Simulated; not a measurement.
# LuPt: what a guessed cell relaxes into, part 2 of 2

Where does this trial cell of LuPt go when cell and atoms are let free?

DFT PBE, scalar-relativistic, plane waves, PAW.

### 4 Final relaxation

The end of the coarse run is made exact in the group found at a tolerance of 0.06 Å and reduced to its primitive cell.

input.yaml reads:

```yaml
crystal:
  lattice:
    - [0.0, 2.8334939143, 2.8334939143]
    - [2.8334939143, 0.0, 2.8334939143]
    - [2.8334939143, 2.8334939143, 0.0]
  atoms:
    - { symbol: Lu, position: [0.0, 0.0, 0.0] }
    - { symbol: Pt, position: [0.5, 0.5, 0.5] }
basis:
  ecutwfc: 420
kpoints:
  mp_grid: { grid: [18, 18, 18] }
hamiltonian:
  xc: pbe
scf:
  occupations: { method: gaussian, width: 0.1 }
output:
  forces: true
  stress: true
  eigenvalues: true
relax:
  adjacent_minimum: "off"
  f_tol: 0.01
  max_steps: 80
  cell: { stress_tol: 0.05 }
```

On the command line:

```
> dft run input.yaml --threads 1 --pin off --max-ram 2560MiB --backend cpu --events-out ev --progress --plain --runs-dir out
```

What it wrote, shortened:

```text
Warning: RAYON_NUM_THREADS=1 ignored (pool sized by the plan → 1); use --threads N
[...]
Pseudopotentials: kind: paw
Pseudopotential: Lu, paw, valence charge 25, recommended cutoff 420 eV (normal), Lu.paw
Pseudopotential: Pt, paw, valence charge 18, recommended cutoff 420 eV (normal), Pt.paw
Functional definition: PBE
[...]
Crystal: 2 atoms, lattice volume = 45.498 Å³
Basis set: ecut = 420 eV, 893 PW (Γ), exchange–correlation on 54×54×54 points (8 copies of the dense FFT grid, shifted against one another)
Bands: 26, of which v1, the nominal top of the filled ones, is band 22 counted from 1 (21 counted from 0)
Symmetry: 48 space group operations
Space group: Fm-3m (ITA 225), of the structure as read, at distance tolerance 3.6e-5 Å
k-points: 195 of 5832
[...]
SCF iter   1: F=—  HF=-27257.560330 eV  |F-HF|=—  |Δ(HF+E_count)|=         —  Δρ=2.03e-3  dr2=2.93e-3  ethr=1.77e-3  ⟨swp⟩=5.2  Hψ=25550  notcnv=0
[...]
E sigma→0 (E₀):  -27257.555062 eV
Entropy (-TS):   -0.007735 eV (-3.868 meV/atom)
Fermi energy:    16.074321 eV
[...]
--- Forces (eV/Å), atoms counted from 1 ---
  atom   1  Lu     0.00000000     0.00000000     0.00000000
  atom   2  Pt     0.00000000    -0.00000000    -0.00000000
[...]
--- Stress (GPa, compression-positive) ---
        0.025405       0.000000      -0.000000
        0.000000       0.025405      -0.000000
        0.000000      -0.000000       0.025405
  P = ⅓ Tr σ = 0.0254 GPa (0.254 kbar)
--- Band table (eV; the first three rows and the last of 195) ---
[... band rows left out ...]
[...]
--- Relaxed structure (1 steps of the walk, 1 accepted, 1 SCFs on fresh bases) ---
  F+E_penalty+E_count = -27257.55892987 eV   max|allowed force component| = 6.672e-29 eV/Å   (the final SCF, on the basis selected at the relaxed cell)
  cell:  # Å, volume = 45.4985 Å³
    - [0.0, 2.8334939143, 2.8334939143]
    - [2.8334939143, 0.0, 2.8334939143]
    - [2.8334939143, 2.8334939143, 0.0]
  atoms:
    - { symbol: Lu, position: [0.0, 0.0, 0.0] }
    - { symbol: Pt, position: [0.5, 0.5, 0.5] }
```

Wall time 33 s (1 thread of Arm Neoverse V1, shared host); peak memory 0.47 GiB.

Relaxation path:

| step | E - E(step 1) (eV/cell) | largest force component (eV/Å) | pressure (GPa) | volume (Å³) |
| --- | --- | --- | --- | --- |
| 1 | 0.0000 | 0.0000 | 0.03 | 45.50 |
| 2 | 0.0000 | 0.0000 | 0.03 | 45.50 |

Step 1 is the start. Step 2 repeats the geometry before it on a plane-wave basis chosen anew for that cell, so its energy need not be comparable with the rows above.

Lengths and angles in the start's conventional setting:

|  | before | after | change |
| --- | --- | --- | --- |
| a (Å) | 5.667 | 5.667 | 0.0 % |
| b (Å) | 5.667 | 5.667 | 0.0 % |
| c (Å) | 5.667 | 5.667 | 0.0 % |
| volume (Å³/atom) | 22.75 | 22.75 | 0.0 % |
| shortest distance (Å) | 2.833 | 2.833 | 0.0 % |
| space group (0.01 Å) | Fm-3m | Fm-3m | same |

The run keeps the 48 symmetry operations of the start, so it could not have lowered the symmetry.

### 5 Results

This closing draws on all 2 parts. Changes of volume or cell count from the first structure of part 1.

```
                              quantity                                                                      value
symmetry at the end (tolerance 0.05 Å)                                                space group Fm-3m (No. 225)
                     conventional cell  a = 5.667 Å, b = 5.667 Å, c = 5.667 Å, α = 90.00°, β = 90.00°, γ = 90.00°
                                volume                                                              22.75 Å³/atom
              energy over the elements                                                              -1.06 eV/atom
                       gap on the mesh                                                               none (metal)
```

The space group Fm-3m (No. 225) is kept, and the volume per atom shrinks by 4.5 % from the first guess. It lies below the elements, which doesn't yet make it stable: competing phases were not computed in this session. No finished test with a distortion of lower symmetry is shown, so the end may be a saddle point. The runs treat Lu, Pt without spin-orbit coupling.
